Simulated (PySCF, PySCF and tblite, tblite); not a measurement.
**C9H14: conformers and averaged spectra**

Aim: find the conformers of C9H14 (`C/C=C\C1=CC[C@@H](C)C1`), weigh them, and average their properties.

Programs: PySCF 2.14.0 with density-fitted response routines of our own, and tblite 0.8.0. All values are computed, except where a source is named. Atoms count from 0 throughout.

### 1 The molecule as given

23 atoms, charge 0, multiplicity 1; geometry from: MMFF94s geometry.

Bonds of the start (Å): C0–C1 1.50, C0–H10 1.09, C0–H11 1.09, C0–H9 1.10, C1–C2 1.33, C1–H12 1.09, C2–C3 1.45, C2–H13 1.09, C3–C4 1.35, C3–C8 1.49, C4–C5 1.50, C4–H14 1.08, C5–C6 1.54, C5–H15 1.10, C5–H16 1.10, C6–C7 1.53, C6–C8 1.54, C6–H17 1.10, C7–H18 1.10, C7–H19 1.09, C7–H20 1.09, C8–H21 1.09, C8–H22 1.08.

### 2 GFN2-xTB relaxation, conformer 1

The job: settings as JSON, then the geometry in Å.

```
{"job": {"xc": "GFN2-xTB", "basis": "xTB", "kind": "relax"}, "charge": 0, "multiplicity": 1}
C      2.764300     0.225200     1.383300
C      2.494300    -1.063700     0.674900
C      1.355500    -1.507500     0.156600
C      0.073500    -0.828300     0.165200
C     -0.564400    -0.338700     1.247500
C     -1.907100     0.216200     0.873700
C     -1.843000     0.294700    -0.661600
C     -1.483900     1.708500    -1.129600
C     -0.757300    -0.726800    -1.064800
H      1.924500     0.936000     1.304600
H      3.635900     0.705900     0.948200
H      2.950300     0.043600     2.446500
H      3.366500    -1.710600     0.593900
H      1.356000    -2.461200    -0.371100
H     -0.191200    -0.350000     2.256000
H     -2.690200    -0.468800     1.222300
H     -2.071800     1.198000     1.339800
H     -2.813300     0.014700    -1.094600
H     -2.257300     2.422200    -0.811700
H     -0.522700     2.042100    -0.727100
H     -1.434900     1.744000    -2.222500
H     -0.184300    -0.380800    -1.929500
H     -1.204200    -1.687700    -1.291200
```

The run is started by

```console
$ OMP_NUM_THREADS=1 python ens_run.py task.json out
```

One launch serves the whole session.

The log of the run:

```text
step      E/eV     max force
  0    -717.67266    1.404
  1    -717.70141    1.008
  2    -717.71368    0.205
  3    -717.71831    0.181
  4    -717.72348    0.149
  5    -717.72618    0.128
  6    -717.72888    0.098
  7    -717.73062    0.119
  8    -717.73211    0.084
  9    -717.73318    0.074
 10    -717.73400    0.059
 11    -717.73470    0.065
 12    -717.73549    0.078
 13    -717.73624    0.071
 14    -717.73687    0.063
 15    -717.73742    0.059
 16    -717.73799    0.057
 17    -717.73852    0.055
 18    -717.73894    0.043
 19    -717.73929    0.043
 20    -717.73965    0.040
 21    -717.73965    0.040
 22    -717.73983    0.035
 23    -717.74008    0.031
 24    -717.74018    0.030
 25    -717.74036    0.035
 26    -717.74052    0.029
 27    -717.74068    0.028
 28    -717.74088    0.034
 29    -717.74111    0.037
 30    -717.74136    0.037
 31    -717.74164    0.033
 32    -717.74198    0.044
 33    -717.74237    0.049
 34    -717.74279    0.049
 35    -717.74321    0.044
 36    -717.74367    0.047
 37    -717.74415    0.051
 38    -717.74459    0.056
 39    -717.74499    0.054
 40    -717.74550    0.057
 41    -717.74622    0.062
 42    -717.74716    0.072
 43    -717.74805    0.059
 44    -717.74864    0.043
 45    -717.74906    0.044
 46    -717.74949    0.045
 47    -717.74995    0.047
 48    -717.75033    0.047
 49    -717.75063    0.047
 50    -717.75090    0.045
 51    -717.75119    0.040
 52    -717.75143    0.032
 53    -717.75159    0.022
 54    -717.75170    0.030
 55    -717.75182    0.037
 56    -717.75198    0.040
 57    -717.75218    0.036
 58    -717.75243    0.037
 59    -717.75271    0.033
 60    -717.75301    0.032
 61    -717.75330    0.038
 62    -717.75359    0.043
 63    -717.75390    0.047
 64    -717.75425    0.038
 65    -717.75456    0.029
 66    -717.75477    0.027
 67    -717.75492    0.029
 68    -717.75507    0.025
 69    -717.75520    0.026
 70    -717.75535    0.030
 71    -717.75551    0.040
 72    -717.75570    0.040
 73    -717.75588    0.029
 74    -717.75603    0.028
 75    -717.75618    0.027
 76    -717.75635    0.041
 77    -717.75651    0.034
 78    -717.75666    0.022
 79    -717.75675    0.020
 80    -717.75683    0.023
 81    -717.75692    0.024
 82    -717.75700    0.016
 83    -717.75706    0.016
 84    -717.75711    0.015
 85    -717.75716    0.016
 86    -717.75723    0.016
 87    -717.75730    0.015
 88    -717.75736    0.014
 89    -717.75740    0.011
 90    -717.75744    0.012
 91    -717.75749    0.015
 92    -717.75754    0.017
 93    -717.75759    0.020
 94    -717.75765    0.018
 95    -717.75773    0.025
 96    -717.75785    0.031
 97    -717.75797    0.026
 98    -717.75806    0.019
 99    -717.75812    0.019
100    -717.75819    0.016
101    -717.75826    0.028
102    -717.75833    0.018
103    -717.75838    0.015
104    -717.75842    0.012
105    -717.75846    0.014
106    -717.75851    0.017
107    -717.75856    0.017
108    -717.75861    0.017
109    -717.75867    0.017
110    -717.75874    0.018
111    -717.75882    0.020
112    -717.75890    0.020
113    -717.75898    0.018
114    -717.75905    0.018
115    -717.75912    0.019
116    -717.75919    0.020
117    -717.75924    0.018
118    -717.75929    0.014
119    -717.75933    0.012
120    -717.75937    0.011
121    -717.75939    0.010
122    -717.75941    0.009
123    -717.75944    0.012
124    -717.75947    0.013
125    -717.75950    0.011
126    -717.75953    0.011
127    -717.75955    0.009
128    -717.75957    0.011
129    -717.75960    0.013
130    -717.75962    0.010
131    -717.75964    0.010
132    -717.75965    0.009
133    -717.75967    0.007
134    -717.75968    0.006
135    -717.75969    0.007
136    -717.75970    0.007
137    -717.75971    0.007
138    -717.75972    0.007
139    -717.75973    0.007
140    -717.75974    0.007
141    -717.75975    0.006
142    -717.75976    0.007
143    -717.75977    0.009
144    -717.75978    0.010
145    -717.75980    0.009
146    -717.75981    0.007
147    -717.75982    0.006
148    -717.75983    0.009
149    -717.75984    0.009
150    -717.75985    0.007
151    -717.75986    0.007
152    -717.75986    0.006
153    -717.75987    0.004
154    -717.75987    0.004
```

It took 2 s on 1 thread of Intel Xeon at 2.70GHz, shared host.

Relaxing gained 0.087 eV and moved the atoms by 0.27 Å on average (rms).

GFN2-xTB relaxation, conformer 2:

The job: settings as JSON, then the geometry in Å.

```
{"job": {"xc": "GFN2-xTB", "basis": "xTB", "kind": "relax"}, "charge": 0, "multiplicity": 1}
C      3.262700    -0.353100    -0.691000
C      2.827000    -0.367900     0.734100
C      1.594800    -0.311700     1.241200
C      0.356800    -0.238400     0.485600
C     -0.035200    -1.059400    -0.489200
C     -1.417900    -0.731200    -0.971600
C     -1.649700     0.660100    -0.363200
C     -3.102200     0.922100    -0.011900
C     -0.716000     0.726500     0.861500
H      2.438400    -0.100600    -1.372900
H      3.660600    -1.326200    -0.975300
H      4.034600     0.398300    -0.825600
H      3.646400    -0.422300     1.469000
H      1.469300    -0.287200     2.318000
H      0.542700    -1.872300    -0.888400
H     -1.466900    -0.690400    -2.049100
H     -2.122700    -1.477500    -0.603600
H     -1.330600     1.410900    -1.087300
H     -3.733700     0.858900    -0.907200
H     -3.479600     0.189300     0.714700
H     -3.234100     1.922600     0.419700
H     -1.221300     0.422400     1.786800
H     -0.328200     1.754100     1.001700
```

The log of the run:

```text
step      E/eV     max force
  0    -717.66129    0.830
  1    -717.69809    0.292
  2    -717.70557    0.211
  3    -717.71071    0.187
  4    -717.71456    0.159
  5    -717.71871    0.124
  6    -717.72110    0.118
  7    -717.72353    0.087
  8    -717.72506    0.085
  9    -717.72608    0.079
 10    -717.72678    0.066
 11    -717.72746    0.058
 12    -717.72826    0.053
 13    -717.72892    0.063
 14    -717.72941    0.060
 15    -717.72983    0.045
 16    -717.73030    0.044
 17    -717.73082    0.049
 18    -717.73130    0.054
 19    -717.73169    0.048
 20    -717.73203    0.045
 21    -717.73239    0.054
 22    -717.73274    0.052
 23    -717.73301    0.037
 24    -717.73301    0.037
 25    -717.73313    0.032
 26    -717.73340    0.026
 27    -717.73347    0.037
 28    -717.73367    0.035
 29    -717.73384    0.036
 30    -717.73406    0.030
 31    -717.73426    0.034
 32    -717.73449    0.032
 33    -717.73473    0.042
 34    -717.73499    0.037
 35    -717.73522    0.032
 36    -717.73545    0.045
 37    -717.73570    0.049
 38    -717.73599    0.046
 39    -717.73631    0.042
 40    -717.73667    0.044
 41    -717.73712    0.049
 42    -717.73768    0.054
 43    -717.73831    0.052
 44    -717.73895    0.052
 45    -717.73961    0.055
 46    -717.74034    0.062
 47    -717.74116    0.069
 48    -717.74197    0.083
 49    -717.74267    0.079
 50    -717.74323    0.060
 51    -717.74361    0.046
 52    -717.74387    0.031
 53    -717.74408    0.034
 54    -717.74430    0.038
 55    -717.74455    0.040
 56    -717.74479    0.034
 57    -717.74502    0.034
 58    -717.74525    0.034
 59    -717.74550    0.041
 60    -717.74577    0.037
 61    -717.74603    0.037
 62    -717.74627    0.033
 63    -717.74651    0.039
 64    -717.74677    0.037
 65    -717.74706    0.039
 66    -717.74734    0.038
 67    -717.74768    0.042
 68    -717.74809    0.052
 69    -717.74851    0.045
 70    -717.74889    0.040
 71    -717.74924    0.045
 72    -717.74962    0.049
 73    -717.75003    0.046
 74    -717.75043    0.045
 75    -717.75078    0.051
 76    -717.75110    0.053
 77    -717.75141    0.044
 78    -717.75172    0.027
 79    -717.75183    0.029
 80    -717.75209    0.030
 81    -717.75226    0.031
 82    -717.75242    0.026
 83    -717.75253    0.022
 84    -717.75263    0.021
 85    -717.75274    0.021
 86    -717.75283    0.017
 87    -717.75290    0.020
 88    -717.75296    0.019
 89    -717.75301    0.019
 90    -717.75304    0.013
 91    -717.75306    0.010
 92    -717.75308    0.011
 93    -717.75311    0.015
 94    -717.75314    0.014
 95    -717.75316    0.010
 96    -717.75318    0.009
 97    -717.75320    0.010
 98    -717.75322    0.016
 99    -717.75326    0.016
100    -717.75329    0.011
101    -717.75332    0.013
102    -717.75335    0.014
103    -717.75338    0.013
104    -717.75341    0.011
105    -717.75344    0.012
106    -717.75347    0.012
107    -717.75352    0.014
108    -717.75356    0.014
109    -717.75359    0.013
110    -717.75361    0.014
111    -717.75365    0.013
112    -717.75371    0.017
113    -717.75377    0.012
114    -717.75381    0.012
115    -717.75383    0.010
116    -717.75386    0.011
117    -717.75388    0.008
118    -717.75389    0.008
119    -717.75390    0.008
120    -717.75391    0.007
121    -717.75392    0.007
122    -717.75393    0.008
123    -717.75395    0.009
124    -717.75397    0.010
125    -717.75399    0.011
126    -717.75401    0.011
127    -717.75404    0.014
128    -717.75407    0.015
129    -717.75410    0.012
130    -717.75412    0.009
131    -717.75413    0.007
132    -717.75414    0.006
133    -717.75415    0.006
134    -717.75415    0.005
135    -717.75416    0.004
```

Run time: 1.5 s. Hardware: 1 thread of Intel Xeon at 2.70GHz, shared host.

Gain 0.093 eV; displacement 0.29 Å root mean square.

### 3 GFN2-xTB relaxation, conformer 3

The job: settings as JSON, then the geometry in Å.

```
{"job": {"xc": "GFN2-xTB", "basis": "xTB", "kind": "relax"}, "charge": 0, "multiplicity": 1}
C     -3.237900     0.668300     0.321800
C     -2.864400    -0.707200    -0.103000
C     -1.617800    -1.191000    -0.327000
C     -0.390000    -0.451300    -0.289300
C     -0.104100     0.695900    -0.885200
C      1.298100     1.126900    -0.634600
C      1.952300    -0.160800    -0.121400
C      3.073600     0.091000     0.888500
C      0.803900    -1.002100     0.459500
H     -3.793800     1.165200    -0.483400
H     -2.396800     1.292400     0.601300
H     -3.912300     0.614700     1.194800
H     -3.696300    -1.407000    -0.176900
H     -1.521500    -2.244300    -0.581200
H     -0.798000     1.278500    -1.493300
H      1.791000     1.472700    -1.535500
H      1.322000     1.940200     0.108800
H      2.376000    -0.710400    -0.975400
H      3.865700     0.685700     0.437500
H      2.705800     0.627000     1.770400
H      3.497200    -0.853700     1.228300
H      0.673400    -0.847000     1.538300
H      0.969200    -2.056600     0.278100
```

The log of the run:

```text
step      E/eV     max force
  0    -717.64112    1.935
  1    -717.67562    1.514
  2    -717.69569    0.216
  3    -717.70088    0.191
  4    -717.70718    0.151
  5    -717.70957    0.151
  6    -717.71278    0.149
  7    -717.71517    0.135
  8    -717.71753    0.092
  9    -717.71908    0.088
 10    -717.71998    0.068
 11    -717.72056    0.043
 12    -717.72116    0.047
 13    -717.72182    0.070
 14    -717.72238    0.071
 15    -717.72282    0.057
 16    -717.72326    0.049
 17    -717.72380    0.052
 18    -717.72441    0.057
 19    -717.72498    0.055
 20    -717.72544    0.051
 21    -717.72589    0.059
 22    -717.72635    0.067
 23    -717.72679    0.056
 24    -717.72715    0.048
 25    -717.72746    0.045
 26    -717.72777    0.043
 27    -717.72810    0.044
 28    -717.72848    0.043
 29    -717.72899    0.047
 30    -717.72968    0.060
 31    -717.73054    0.071
 32    -717.73140    0.067
 33    -717.73212    0.051
 34    -717.73273    0.049
 35    -717.73330    0.062
 36    -717.73387    0.064
 37    -717.73444    0.061
 38    -717.73496    0.062
 39    -717.73541    0.054
 40    -717.73582    0.046
 41    -717.73626    0.045
 42    -717.73679    0.061
 43    -717.73739    0.057
 44    -717.73797    0.052
 45    -717.73849    0.044
 46    -717.73899    0.046
 47    -717.73944    0.048
 48    -717.73978    0.040
 49    -717.74001    0.039
 50    -717.74001    0.039
 51    -717.74010    0.031
 52    -717.74030    0.033
 53    -717.74035    0.031
 54    -717.74045    0.041
 55    -717.74063    0.036
 56    -717.74071    0.028
 57    -717.74084    0.029
 58    -717.74097    0.041
 59    -717.74110    0.028
 60    -717.74122    0.033
 61    -717.74134    0.031
 62    -717.74147    0.039
 63    -717.74161    0.035
 64    -717.74174    0.029
 65    -717.74186    0.029
 66    -717.74199    0.031
 67    -717.74211    0.029
 68    -717.74223    0.029
 69    -717.74233    0.028
 70    -717.74242    0.021
 71    -717.74250    0.020
 72    -717.74257    0.020
 73    -717.74262    0.023
 74    -717.74269    0.021
 75    -717.74276    0.025
 76    -717.74282    0.016
 77    -717.74286    0.013
 78    -717.74289    0.013
 79    -717.74293    0.019
 80    -717.74299    0.022
 81    -717.74305    0.017
 82    -717.74310    0.015
 83    -717.74315    0.016
 84    -717.74320    0.021
 85    -717.74325    0.020
 86    -717.74329    0.014
 87    -717.74333    0.013
 88    -717.74336    0.015
 89    -717.74340    0.017
 90    -717.74345    0.016
 91    -717.74349    0.016
 92    -717.74354    0.017
 93    -717.74360    0.018
 94    -717.74368    0.019
 95    -717.74376    0.021
 96    -717.74383    0.023
 97    -717.74392    0.026
 98    -717.74406    0.035
 99    -717.74424    0.034
100    -717.74438    0.021
101    -717.74446    0.019
102    -717.74449    0.021
103    -717.74453    0.017
104    -717.74456    0.010
105    -717.74457    0.009
106    -717.74459    0.009
107    -717.74460    0.012
108    -717.74462    0.012
109    -717.74466    0.014
110    -717.74470    0.017
111    -717.74473    0.018
112    -717.74478    0.014
113    -717.74482    0.015
114    -717.74486    0.017
115    -717.74489    0.015
116    -717.74491    0.013
117    -717.74495    0.011
118    -717.74497    0.011
119    -717.74499    0.007
120    -717.74500    0.006
121    -717.74501    0.005
122    -717.74501    0.006
123    -717.74502    0.005
124    -717.74502    0.006
125    -717.74503    0.005
126    -717.74503    0.005
127    -717.74504    0.005
128    -717.74504    0.007
129    -717.74505    0.006
130    -717.74506    0.007
131    -717.74507    0.006
132    -717.74508    0.007
133    -717.74509    0.007
134    -717.74510    0.005
135    -717.74511    0.005
136    -717.74511    0.006
137    -717.74512    0.010
138    -717.74514    0.010
139    -717.74516    0.009
140    -717.74518    0.008
141    -717.74520    0.011
142    -717.74522    0.015
143    -717.74525    0.015
144    -717.74527    0.008
145    -717.74529    0.006
146    -717.74530    0.007
147    -717.74530    0.006
148    -717.74531    0.006
149    -717.74532    0.007
150    -717.74532    0.005
151    -717.74533    0.004
```

It took 1.5 s on 1 thread of Intel Xeon at 2.70GHz, shared host.

Gain 0.104 eV; displacement 0.23 Å root mean square.

GFN2-xTB relaxation, conformer 4:

The job: settings as JSON, then the geometry in Å.

```
{"job": {"xc": "GFN2-xTB", "basis": "xTB", "kind": "relax"}, "charge": 0, "multiplicity": 1}
C      2.918000    -1.134800     0.081000
C      2.602500    -0.100900    -0.968300
C      1.531500     0.666500    -1.106300
C      0.292400     0.712200    -0.366700
C     -0.664900     1.622500    -0.545500
C     -1.842400     1.422000     0.345900
C     -1.626600    -0.001600     0.864600
C     -2.447100    -1.013400     0.074700
C     -0.113400    -0.266400     0.713700
H      2.635500    -2.130200    -0.273100
H      2.407600    -0.940600     1.030800
H      3.981000    -1.132200     0.292800
H      3.404300     0.036300    -1.673500
H      1.562000     1.380800    -1.940000
H     -0.612400     2.449400    -1.258400
H     -1.809000     2.154600     1.176000
H     -2.782600     1.540200    -0.185600
H     -1.926300    -0.085900     1.920900
H     -3.523600    -0.803400     0.177300
H     -2.198800    -0.997300    -0.989700
H     -2.280300    -2.027300     0.444600
H      0.079800    -1.302000     0.443000
H      0.408300    -0.021300     1.660900
```

The log of the run:

```text
step      E/eV     max force
  0    -717.68817    0.908
  1    -717.71653    0.675
  2    -717.72445    0.197
  3    -717.72826    0.174
  4    -717.73163    0.089
  5    -717.73233    0.073
  6    -717.73317    0.067
  7    -717.73379    0.069
  8    -717.73433    0.057
  9    -717.73468    0.048
 10    -717.73501    0.038
 11    -717.73501    0.038
 12    -717.73516    0.030
 13    -717.73544    0.023
 14    -717.73555    0.025
 15    -717.73572    0.033
 16    -717.73587    0.034
 17    -717.73607    0.031
 18    -717.73623    0.033
 19    -717.73635    0.024
 20    -717.73644    0.024
 21    -717.73655    0.020
 22    -717.73662    0.018
 23    -717.73664    0.009
 24    -717.73666    0.008
 25    -717.73667    0.006
 26    -717.73667    0.006
 27    -717.73668    0.003
```

Run time: 0.29 s. Hardware: 1 thread of Intel Xeon at 2.70GHz, shared host.

Gain 0.049 eV; displacement 0.02 Å root mean square.

### 4 GFN2-xTB relaxation, conformer 5

The job: settings as JSON, then the geometry in Å.

```
{"job": {"xc": "GFN2-xTB", "basis": "xTB", "kind": "relax"}, "charge": 0, "multiplicity": 1}
C      2.881200     1.221400     0.319300
C      2.873700    -0.240600     0.048800
C      1.859700    -1.101800    -0.068900
C      0.430100    -0.842600    -0.074400
C     -0.489600    -1.829200    -0.084200
C     -1.888600    -1.295300    -0.092000
C     -1.668800     0.170900    -0.490400
C     -2.698400     1.112700     0.114200
C     -0.228300     0.492200    -0.051700
H      1.987500     1.557900     0.873800
H      2.947600     1.776600    -0.621300
H      3.735400     1.481800     0.939200
H      3.872900    -0.673100    -0.004400
H      2.122400    -2.147000    -0.224500
H     -0.275100    -2.878700    -0.090400
H     -2.514700    -1.809400    -0.809500
H     -2.329200    -1.403700     0.907400
H     -1.729800     0.239100    -1.582300
H     -3.711600     0.840200    -0.219700
H     -2.687500     1.074700     1.210700
H     -2.513700     2.147200    -0.193000
H     -0.203900     0.930700     0.954700
H      0.224000     1.202700    -0.751100
```

The log of the run:

```text
step      E/eV     max force
  0    -717.67417    1.104
  1    -717.70636    0.554
  2    -717.71437    0.214
  3    -717.71909    0.133
  4    -717.72217    0.100
  5    -717.72363    0.091
  6    -717.72458    0.089
  7    -717.72534    0.067
  8    -717.72598    0.064
  9    -717.72646    0.058
 10    -717.72684    0.043
 11    -717.72714    0.036
 12    -717.72714    0.036
 13    -717.72727    0.023
 14    -717.72744    0.023
 15    -717.72750    0.022
 16    -717.72760    0.023
 17    -717.72769    0.026
 18    -717.72781    0.030
 19    -717.72792    0.028
 20    -717.72801    0.019
 21    -717.72807    0.020
 22    -717.72814    0.020
 23    -717.72820    0.023
 24    -717.72825    0.016
 25    -717.72828    0.012
 26    -717.72830    0.012
 27    -717.72831    0.010
 28    -717.72833    0.009
 29    -717.72835    0.010
 30    -717.72837    0.011
 31    -717.72840    0.011
 32    -717.72843    0.014
 33    -717.72848    0.017
 34    -717.72853    0.016
 35    -717.72858    0.015
 36    -717.72863    0.016
 37    -717.72868    0.015
 38    -717.72872    0.013
 39    -717.72875    0.011
 40    -717.72877    0.012
 41    -717.72881    0.016
 42    -717.72885    0.018
 43    -717.72889    0.014
 44    -717.72891    0.015
 45    -717.72894    0.012
 46    -717.72897    0.019
 47    -717.72901    0.019
 48    -717.72904    0.011
 49    -717.72906    0.011
 50    -717.72908    0.010
 51    -717.72909    0.013
 52    -717.72911    0.009
 53    -717.72912    0.006
 54    -717.72912    0.005
 55    -717.72913    0.006
 56    -717.72913    0.005
 57    -717.72914    0.004
 58    -717.72914    0.004
 59    -717.72914    0.004
 60    -717.72915    0.004
 61    -717.72915    0.003
```

Run time: 0.9 s. Hardware: 1 thread of Intel Xeon at 2.70GHz, shared host.

Relaxing gained 0.055 eV and moved the atoms by 0.04 Å on average (rms).

[end of part 1 of 3]
